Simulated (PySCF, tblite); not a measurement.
# C3H10AlNS: geometry, infrared bands and NMR shifts

What infrared bands and NMR shifts should C3H10AlNS (`CC[S][AlH][NH]C`) show?

The runs use tblite 0.8.0 and PySCF 2.14.0, with density-fitted response routines of our own; the level of theory stands in each step. All values are computed, except where a source is named. Atoms are numbered from 0 throughout.

## Step 1: Starting geometry

16 atoms, charge 0, multiplicity 1; geometry from: force field or distance geometry start.

Bonds of the start (Å): C0–C1 1.51, C1–S2 1.80, S2–Al3 2.25, Al3–N4 1.94, N4–C5 1.46, C0–H6 1.13, C0–H7 1.11, C0–H8 1.09, C1–H9 1.10, C1–H10 1.12, Al3–H11 1.60, N4–H12 1.04, C5–H13 1.12, C5–H14 1.13, C5–H15 1.11.

## Step 2: Optimising the geometry with GFN2-xTB

The job: settings as JSON, then the geometry in Å.

```
{"job": {"kind": "relax", "xc": "GFN2-xTB", "basis": "xTB"}, "charge": 0, "multiplicity": 1}
C     -2.713000     0.551300     0.637400
C     -2.141800    -0.848100     0.555800
S     -1.218600    -1.155600    -0.956900
Al     0.913100    -0.449600    -0.900000
N      1.831300    -0.170200     0.781200
C      2.915200     0.750600     0.452200
H     -3.832100     0.430800     0.674600
H     -2.422100     1.061000     1.577400
H     -2.474600     1.158600    -0.241500
H     -2.974300    -1.569000     0.608700
H     -1.480100    -0.987000     1.444100
H      1.857400    -0.625900    -2.176700
H      2.288000    -1.068300     1.054500
H      3.489500     0.263000    -0.382800
H      2.407600     1.676100     0.062400
H      3.546900     0.990900     1.333000
```

Run with:

```sh
$ OMP_NUM_THREADS=1 python probes_run.py task.json out
```

The driver reads the jobs from task.json and runs them one after another.

The program printed:

```text
step      E/eV     max force
  0    -510.55880    1.671
  1    -510.76248    1.165
  2    -510.90838    0.765
  3    -510.97019    0.735
  4    -511.04016    0.728
  5    -511.08497    0.554
  6    -511.11374    0.444
  7    -511.13280    0.370
  8    -511.15037    0.346
  9    -511.16501    0.293
 10    -511.17785    0.264
 11    -511.19102    0.304
 12    -511.20547    0.380
 13    -511.21929    0.344
 14    -511.22881    0.214
 15    -511.23360    0.136
 16    -511.23625    0.165
 17    -511.23813    0.187
 18    -511.24003    0.113
 19    -511.24166    0.087
 20    -511.24314    0.097
 21    -511.24472    0.137
 22    -511.24703    0.159
 23    -511.24987    0.139
 24    -511.25315    0.144
 25    -511.25651    0.173
 26    -511.26065    0.213
 27    -511.26671    0.286
 28    -511.27513    0.285
 29    -511.28487    0.226
 30    -511.29464    0.234
 31    -511.30495    0.290
 32    -511.32045    0.347
 33    -511.34264    0.460
 34    -511.35437    0.528
 35    -511.33838    0.908
 36    -511.38812    0.206
 37    -511.39575    0.188
 38    -511.40722    0.289
 39    -511.41205    0.206
 40    -511.42064    0.148
 41    -511.42459    0.158
 42    -511.42998    0.175
 43    -511.43640    0.198
 44    -511.44653    0.243
 45    -511.45535    0.250
 46    -511.46493    0.246
 47    -511.47147    0.230
 48    -511.48080    0.159
 49    -511.48596    0.184
 50    -511.49145    0.159
 51    -511.49542    0.135
 52    -511.49846    0.132
 53    -511.50091    0.156
 54    -511.50327    0.138
 55    -511.50644    0.113
 56    -511.50877    0.111
 57    -511.51225    0.134
 58    -511.51570    0.148
 59    -511.51971    0.137
 60    -511.52362    0.158
 61    -511.52752    0.133
 62    -511.53087    0.155
 63    -511.53355    0.137
 64    -511.53554    0.120
 65    -511.53731    0.084
 66    -511.53859    0.093
 67    -511.53973    0.095
 68    -511.54090    0.109
 69    -511.54202    0.099
 70    -511.54318    0.085
 71    -511.54430    0.085
 72    -511.54527    0.072
 73    -511.54601    0.055
 74    -511.54656    0.056
 75    -511.54701    0.052
 76    -511.54744    0.057
 77    -511.54789    0.050
 78    -511.54832    0.044
 79    -511.54870    0.043
 80    -511.54900    0.045
 81    -511.54930    0.048
 82    -511.54971    0.061
 83    -511.55043    0.082
 84    -511.55130    0.096
 85    -511.55231    0.099
 86    -511.55339    0.094
 87    -511.55464    0.092
 88    -511.55614    0.103
 89    -511.55768    0.100
 90    -511.55954    0.160
 91    -511.56139    0.112
 92    -511.56398    0.090
 93    -511.56528    0.107
 94    -511.56673    0.110
 95    -511.56775    0.134
 96    -511.56937    0.092
 97    -511.57095    0.075
 98    -511.57200    0.070
 99    -511.57324    0.098
100    -511.57427    0.078
101    -511.57516    0.083
102    -511.57581    0.042
103    -511.57606    0.070
104    -511.57648    0.056
105    -511.57695    0.035
106    -511.57758    0.042
107    -511.57793    0.052
108    -511.57825    0.051
109    -511.57868    0.049
110    -511.57903    0.059
111    -511.57926    0.058
112    -511.57969    0.055
113    -511.58002    0.041
114    -511.58039    0.041
115    -511.58054    0.035
116    -511.58075    0.028
117    -511.58114    0.041
118    -511.58131    0.051
119    -511.58151    0.035
120    -511.58169    0.029
121    -511.58180    0.023
122    -511.58192    0.017
123    -511.58197    0.022
124    -511.58200    0.014
125    -511.58202    0.012
126    -511.58206    0.013
127    -511.58209    0.020
128    -511.58214    0.016
129    -511.58220    0.020
130    -511.58225    0.020
131    -511.58230    0.018
132    -511.58235    0.019
133    -511.58242    0.020
134    -511.58249    0.023
135    -511.58258    0.024
136    -511.58266    0.023
137    -511.58273    0.023
138    -511.58283    0.030
139    -511.58299    0.039
140    -511.58327    0.065
141    -511.58368    0.082
142    -511.58414    0.071
143    -511.58456    0.049
144    -511.58489    0.043
145    -511.58514    0.046
146    -511.58528    0.053
147    -511.58534    0.034
148    -511.58548    0.015
149    -511.58551    0.010
150    -511.58553    0.009
```

The steps of the relaxation: (not every step is listed)

| step | energy from step 0 (eV) | largest force (eV/Å) |
| --- | --- | --- |
| 0 | 0.0000 | 1.6709 |
| 1 | -0.2037 | 1.1654 |
| 2 | -0.3496 | 0.7646 |
| 3 | -0.4114 | 0.7351 |
| 4 | -0.4814 | 0.7281 |
| 5 | -0.5262 | 0.5543 |
| 6 | -0.5549 | 0.4445 |
| 7 | -0.5740 | 0.3699 |
| 8 | -0.5916 | 0.3457 |
| 21 | -0.6859 | 0.1368 |
| 34 | -0.7956 | 0.5281 |
| 47 | -0.9127 | 0.2298 |
| 60 | -0.9648 | 0.1577 |
| 73 | -0.9872 | 0.0553 |
| 86 | -0.9946 | 0.0942 |
| 99 | -1.0144 | 0.0981 |
| 112 | -1.0209 | 0.0547 |
| 125 | -1.0232 | 0.0120 |
| 138 | -1.0240 | 0.0304 |
| 145 | -1.0263 | 0.0462 |
| 146 | -1.0265 | 0.0531 |
| 147 | -1.0265 | 0.0343 |
| 148 | -1.0267 | 0.0153 |
| 149 | -1.0267 | 0.0103 |
| 150 | -1.0267 | 0.0093 |

Close pairs (by a distance rule), those that changed most:

| bond | before (Å) | after (Å) | change (Å) |
| --- | --- | --- | --- |
| Al3–N4 | 1.936 | 1.783 | -0.153 |
| Al3–H11 | 1.598 | 1.529 | -0.068 |
| C1–S2 | 1.799 | 1.849 | +0.050 |
| S2–Al3 | 2.246 | 2.199 | -0.047 |
| C0–H6 | 1.126 | 1.088 | -0.038 |
| C5–H14 | 1.125 | 1.089 | -0.036 |
| C5–H13 | 1.125 | 1.094 | -0.031 |
| N4–H12 | 1.044 | 1.017 | -0.027 |

The next job starts from the end point, and lists it.

## Step 3: Infrared spectrum with GFN2-xTB

The job: settings as JSON, then the geometry in Å.

```
{"job": {"kind": "ir", "xc": "GFN2-xTB", "basis": "xTB"}, "charge": 0, "multiplicity": 1}
C     -2.198471     0.484724     0.500023
C     -2.021082    -0.991094     0.780834
S     -1.186370    -1.890197    -0.602190
Al     0.454785    -0.449480    -0.860738
N      1.730445    -0.267469     0.371026
C      2.805847     0.718212     0.364956
H     -2.773261     0.636207    -0.411378
H     -2.713105     0.971478     1.327625
H     -1.215726     0.961560     0.372251
H     -2.985471    -1.486538     0.888259
H     -1.440349    -1.152110     1.689219
H      0.439406     0.426151    -2.114394
H      1.847658    -0.900803     1.157893
H      3.788949     0.244528     0.291038
H      2.672631     1.367911    -0.499223
H      2.786515     1.335865     1.268355
```

The program printed:

```text
mode    cm-1     km/mol
  1      24.9      1.45
  2      54.7      0.43
  3      69.6      1.38
  4      88.6      1.75
  5     111.6      0.48
  6     187.9      1.58
  7     201.0      9.07
  8     261.2      2.92
  9     319.1      5.41
 10     413.4    117.24
 11     481.9     19.79
 12     505.9     79.44
 13     589.2    275.70
 14     657.4      6.58
 15     719.1    132.02
 16     784.4      2.97
 17    1009.2     20.81
 18    1012.0     20.63
 19    1013.8     19.86
 20    1079.4      1.09
 21    1106.1      1.21
 22    1110.4     84.48
 23    1216.1      0.12
 24    1245.5     18.29
 25    1314.1     57.46
 26    1394.0      4.72
 27    1415.4      3.01
 28    1452.3      0.52
 29    1462.9      2.89
 30    1473.0      4.48
 31    1490.7      2.86
 32    1499.7      2.89
 33    1845.3    287.67
 34    2874.7    103.39
 35    2921.4     54.50
 36    2945.2     84.80
 37    2973.9     11.76
 38    2999.7      8.19
 39    3003.5     29.41
 40    3008.8     26.15
 41    3029.2     15.42
 42    3331.1      6.45
```

The strongest bands and the atoms that carry them (share of the mass-weighted mode):

| cm⁻¹ | km/mol | atoms |
| --- | --- | --- |
| 413 | 117.2 | H11 70 %, Al3 18 % |
| 506 | 79.4 | H12 77 %, N4 15 % |
| 589 | 275.7 | H11 77 %, N4 10 % |
| 719 | 132.0 | Al3 47 %, N4 27 %, C5 11 % |
| 1110 | 84.5 | N4 45 %, C5 39 % |
| 1845 | 287.7 | H11 96 % |
| 2875 | 103.4 | H8 93 % |
| 2945 | 84.8 | H13 65 %, H15 31 % |

## Step 4: Chemical shifts: PBE0/pcSseg-1

Same as in step 3 but for these lines:

```diff
@@ -1,2 +1,2 @@
-{"job": {"kind": "ir", "xc": "GFN2-xTB", "basis": "xTB"}, "charge": 0, "multiplicity": 1}
+{"job": {"kind": "nmr", "xc": "PBE0", "basis": "pcSseg-1"}, "charge": 0, "multiplicity": 1}
 C     -2.198471     0.484724     0.500023
```

Level: GIAO PBE0/pcSseg-1 NMR shielding, non-relativistic, gas phase.

The program printed:

```text
coarse grid: 13768 points
cycle   1  E = -815.1573897655  dE =  3.006e-01  |g| = 4.794e-01  |ddm| = 3.454e+00
cycle   2  E = -815.1072477802  dE =  5.014e-02  |g| = 6.822e-01  |ddm| = 9.990e-01
cycle   3  E = -815.2144825469  dE = -1.072e-01  |g| = 1.065e-01  |ddm| = 5.754e-01
cycle   4  E = -815.2171464183  dE = -2.664e-03  |g| = 3.048e-02  |ddm| = 1.266e-01
cycle   5  E = -815.2173492154  dE = -2.028e-04  |g| = 4.534e-03  |ddm| = 3.136e-02
cycle   6  E = -815.2173542702  dE = -5.055e-06  |g| = 1.453e-03  |ddm| = 7.044e-03
final grid: 121976 points
cycle   7  E = -815.2516089900  dE = -2.338e-05  |g| = 9.825e-03  |ddm| = 2.349e-02
cycle   8  E = -815.2515880642  dE =  2.093e-05  |g| = 1.333e-02  |ddm| = 1.839e-02
cycle   9  E = -815.2516324217  dE = -4.436e-05  |g| = 1.328e-03  |ddm| = 1.157e-02
cycle  10  E = -815.2516327997  dE = -3.779e-07  |g| = 2.323e-04  |ddm| = 9.941e-04
cycle  11  E = -815.2516328104  dE = -1.072e-08  |g| = 8.198e-05  |ddm| = 2.770e-04
cycle  12  E = -815.2516328120  dE = -1.630e-09  |g| = 2.644e-05  |ddm| = 9.265e-05
cycle  13  E = -815.2516328122  dE = -1.673e-10  |g| = 2.896e-06  |ddm| = 2.195e-05
converged SCF energy = -815.2516328122

GIAO shielding tensors (ppm)
atom      isotropic    diamagn.    paramagn.     s11        s22        s33       span
  0 C      157.760     252.073     -94.313    138.316    155.041    179.922     41.606
  1 C      157.563     250.239     -92.675    138.518    159.036    175.136     36.619
  2 S      621.372    1059.626    -438.254    459.016    604.971    800.128    341.112
  3 Al     355.733     798.081    -442.349    341.542    351.770    373.886     32.344
  4 N      195.869     323.556    -127.686    134.234    221.230    232.143     97.909
  5 C      152.628     240.306     -87.678    125.800    147.387    184.696     58.896
  6 H       29.866      30.771      -0.905     26.733     28.185     34.680      7.947
  7 H       29.994      29.668       0.326     25.343     26.605     38.034     12.691
  8 H       30.710      33.485      -2.774     25.952     31.534     34.645      8.693
  9 H       29.128      29.662      -0.534     22.932     27.494     36.957     14.026
 10 H       28.692      32.258      -3.566     23.631     27.532     34.912     11.280
 11 H       26.844      30.376      -3.531     22.903     25.115     32.515      9.612
 12 H       29.637      33.494      -3.857     22.150     30.029     36.733     14.583
 13 H       28.643      25.939       2.704     23.339     26.518     36.071     12.731
 14 H       28.646      28.406       0.239     24.567     27.540     33.829      9.262
 15 H       28.665      27.720       0.946     23.370     26.901     35.726     12.356
```

Run time: 38 s. Hardware: 1 thread of Intel Xeon Platinum 8259CL at 2.50GHz, shared host; peak memory 0.74 GiB.

Shifts follow as δ = σ(reference) − σ, with reference shieldings (ppm) from runs at the same level and on the same kind of geometry: ¹H TMS 31.72, ¹³C TMS 186.9, ¹⁵N NH3 267.7, ³³S CS2 504, ²⁷Al AlH4- 490.0. The references are single molecules in the gas phase, so shifts against H2O, NH3 or PH3 are not on the usual liquid scales. Shifts against hydride references such as AlH4− lie on their own scale. Atoms listed in one row are averaged.

| atoms | environment | σ (ppm) | δ (ppm) |
| --- | --- | --- | --- |
| C5 | methyl carbon bonded to N | 152.6 | 34.3 |
| C1 | sp3 CH2 bonded to S | 157.6 | 29.4 |
| C0 | methyl carbon | 157.8 | 29.2 |
| H11 | hydrogen on an aluminium bonded to N, S | 26.84 | 4.87 |
| H13, H14, H15 | hydrogen on a methyl carbon bonded to N | 28.65 | 3.07 |
| H9, H10 | hydrogen on an sp3 CH2 bonded to S | 28.91 | 2.81 |
| H12 | hydrogen on a nitrogen bonded to C, Al | 29.64 | 2.08 |
| H6, H7, H8 | hydrogen on a methyl carbon | 30.19 | 1.53 |
| S2 | sulfur bonded to C, Al | 621 | -118 |
| Al3 | aluminium bonded to N, S, H | 355.7 | 134.2 |
| N4 | nitrogen bonded to C, Al, H | 195.9 | 71.9 |

Charges from the same density, by scheme (e):

| atoms | Mulliken | IAO | Hirshfeld | ESP fit |
| --- | --- | --- | --- | --- |
| C0 | -0.31 | -0.40 | -0.11 | -0.28 |
| C1 | -0.37 | -0.31 | -0.06 | -0.11 |
| S2 | -0.36 | -0.29 | -0.19 | -0.48 |
| Al3 | 0.84 | 0.79 | 0.46 | 0.87 |
| N4 | -0.76 | -0.68 | -0.30 | -0.71 |
| C5 | -0.08 | -0.29 | -0.07 | 0.06 |

Mayer bond orders: C0–C1 1.03, C1–S2 1.00, S2–Al3 0.95, Al3–N4 1.03, N4–C5 0.96.

The fields below are evaluated on a grid from the run's orbitals.

Frontier orbitals at PBE0/pcSseg-1, with the share of their density that lies nearest to each atom:

| orbital | energy (eV) | lies on |
| --- | --- | --- |
| HOMO | -6.57 | S2 75 %; N4 6 % |
| LUMO | -0.71 | Al3 37 %; H11 15 %; S2 12 % |

ELF in a plane through or near 5 of the atoms.

Ten even steps from '0' (0.00) to '9' (1.00):
```
0000000000000000000000000000
0000000000000000000000000000
0000000000000000000000000000
0000000000024300000000000000
0000000000279710001210000000
0000002310189810007994000000
0000029981058710019998000000
0000019993012200028996000000
0000016982121000125640000000
0002676654674100036410000000
0007999668188410253578500000
0007999656476300359399940000
0004998216983000685799940000
0000362018994001798589810000
0000000018993000596101000000
0000000002630000131000000000
0000000000000000000000000000
0000000000000000000000000000
0000000000000000000000000000
0000000000000000000000000000
```
The map spans 12.7 Å across and 9.1 Å up, centred on the molecule. Atoms in the plane (x, y in Å): C1 (2.2, -0.7), N4 (-1.6, -0.5), H9 (3.2, -0.9), H12 (-1.6, -1.5), H13 (-3.8, -0.5).

log10 of the density (e/Å³) in the same plane.

Values, 10 rows by 14 columns:
```
-4.0 -4.0 -4.0 -4.0 -4.0 -4.0 -4.0 -4.0 -4.0 -4.0 -4.0 -4.0 -4.0 -4.0
-4.0 -4.0 -4.0 -4.0 -3.7 -3.0 -2.7 -3.0 -3.5 -3.7 -3.8 -4.0 -4.0 -4.0
-4.0 -4.0 -3.9 -2.9 -2.7 -2.1 -1.7 -2.1 -2.6 -2.2 -2.3 -3.4 -4.0 -4.0
-4.0 -4.0 -2.7 -1.2 -1.0 -1.5 -1.1 -1.4 -1.5 -0.7 -0.9 -2.5 -4.0 -4.0
-4.0 -3.1 -1.9 -0.5 -0.3 -0.9 -0.8 -1.1 -1.0 -0.4 -0.9 -2.4 -3.8 -4.0
-4.0 -2.6 -0.9  0.2  0.0  0.8 -0.3 -1.1 -0.7  0.3 -0.3 -1.5 -3.1 -4.0
-4.0 -2.9 -1.5 -0.8 -0.7  0.3 -0.7 -1.6 -0.6  0.2  0.0 -1.2 -2.9 -4.0
-4.0 -4.0 -3.1 -2.6 -1.8 -1.0 -1.7 -2.4 -1.3 -1.1 -1.6 -2.4 -3.6 -4.0
-4.0 -4.0 -4.0 -4.0 -3.5 -2.9 -3.3 -3.5 -2.8 -2.6 -3.0 -3.8 -4.0 -4.0
-4.0 -4.0 -4.0 -4.0 -4.0 -4.0 -4.0 -4.0 -4.0 -4.0 -4.0 -4.0 -4.0 -4.0
```
The map spans 12.7 Å across and 9.1 Å up, centred on the molecule. Atoms in the plane (x, y in Å): C1 (2.2, -0.7), N4 (-1.6, -0.5), H9 (3.2, -0.9), H12 (-1.6, -1.5), H13 (-3.8, -0.5).

On the surface of density 0.002 e/bohr³ the electrostatic potential runs from -1.26 V near S2 to 1.71 V near Al3.

## Step 5: Outcome

| quantity | value |
| --- | --- |
| strongest single infrared mode (GFN2-xTB) | 1845 cm⁻¹, 288 km/mol |
| zero-point energy (GFN2-xTB) | 78.2 kcal/mol |
| ¹³C shifts against TMS (PBE0/pcSseg-1) | 34.3, 29.4, 29.2 ppm |
| ¹H shifts against TMS (PBE0/pcSseg-1) | 4.87, 3.07, 2.81, 2.08, 1.53 ppm |
| ³³S shifts against CS2 (PBE0/pcSseg-1) | -118 ppm |
| ²⁷Al shifts against AlH4- (PBE0/pcSseg-1) | 134.2 ppm |
| ¹⁵N shifts against NH3 (PBE0/pcSseg-1) | 71.9 ppm |
| surface potential, least and greatest | -1.26 V and 1.71 V |

**Reading.** The optimisation took 150 steps and gained 1.027 eV; among the bonded pairs, Al3–N4 changed most, from 1.936 to 1.783 Å. No mode is imaginary among the 42: a minimum at this level. The strongest single mode, at 1845 cm⁻¹, moves mainly H11. Unscaled tight-binding wavenumbers are off by several per cent, some by more. Its intensities can rank the bands wrongly. C5 (methyl carbon bonded to N) lies farthest downfield among carbon, at 34.3 ppm; deshielded by the electronegative neighbour. At PBE0/pcSseg-1: The widest tensor belongs to S2: span 341 ppm, with a paramagnetic part of -438 ppm. By nearest atom (PBE0/pcSseg-1), the HOMO sits on S2 75 %; N4 6 % and the LUMO on Al3 37 %; H11 15 %.
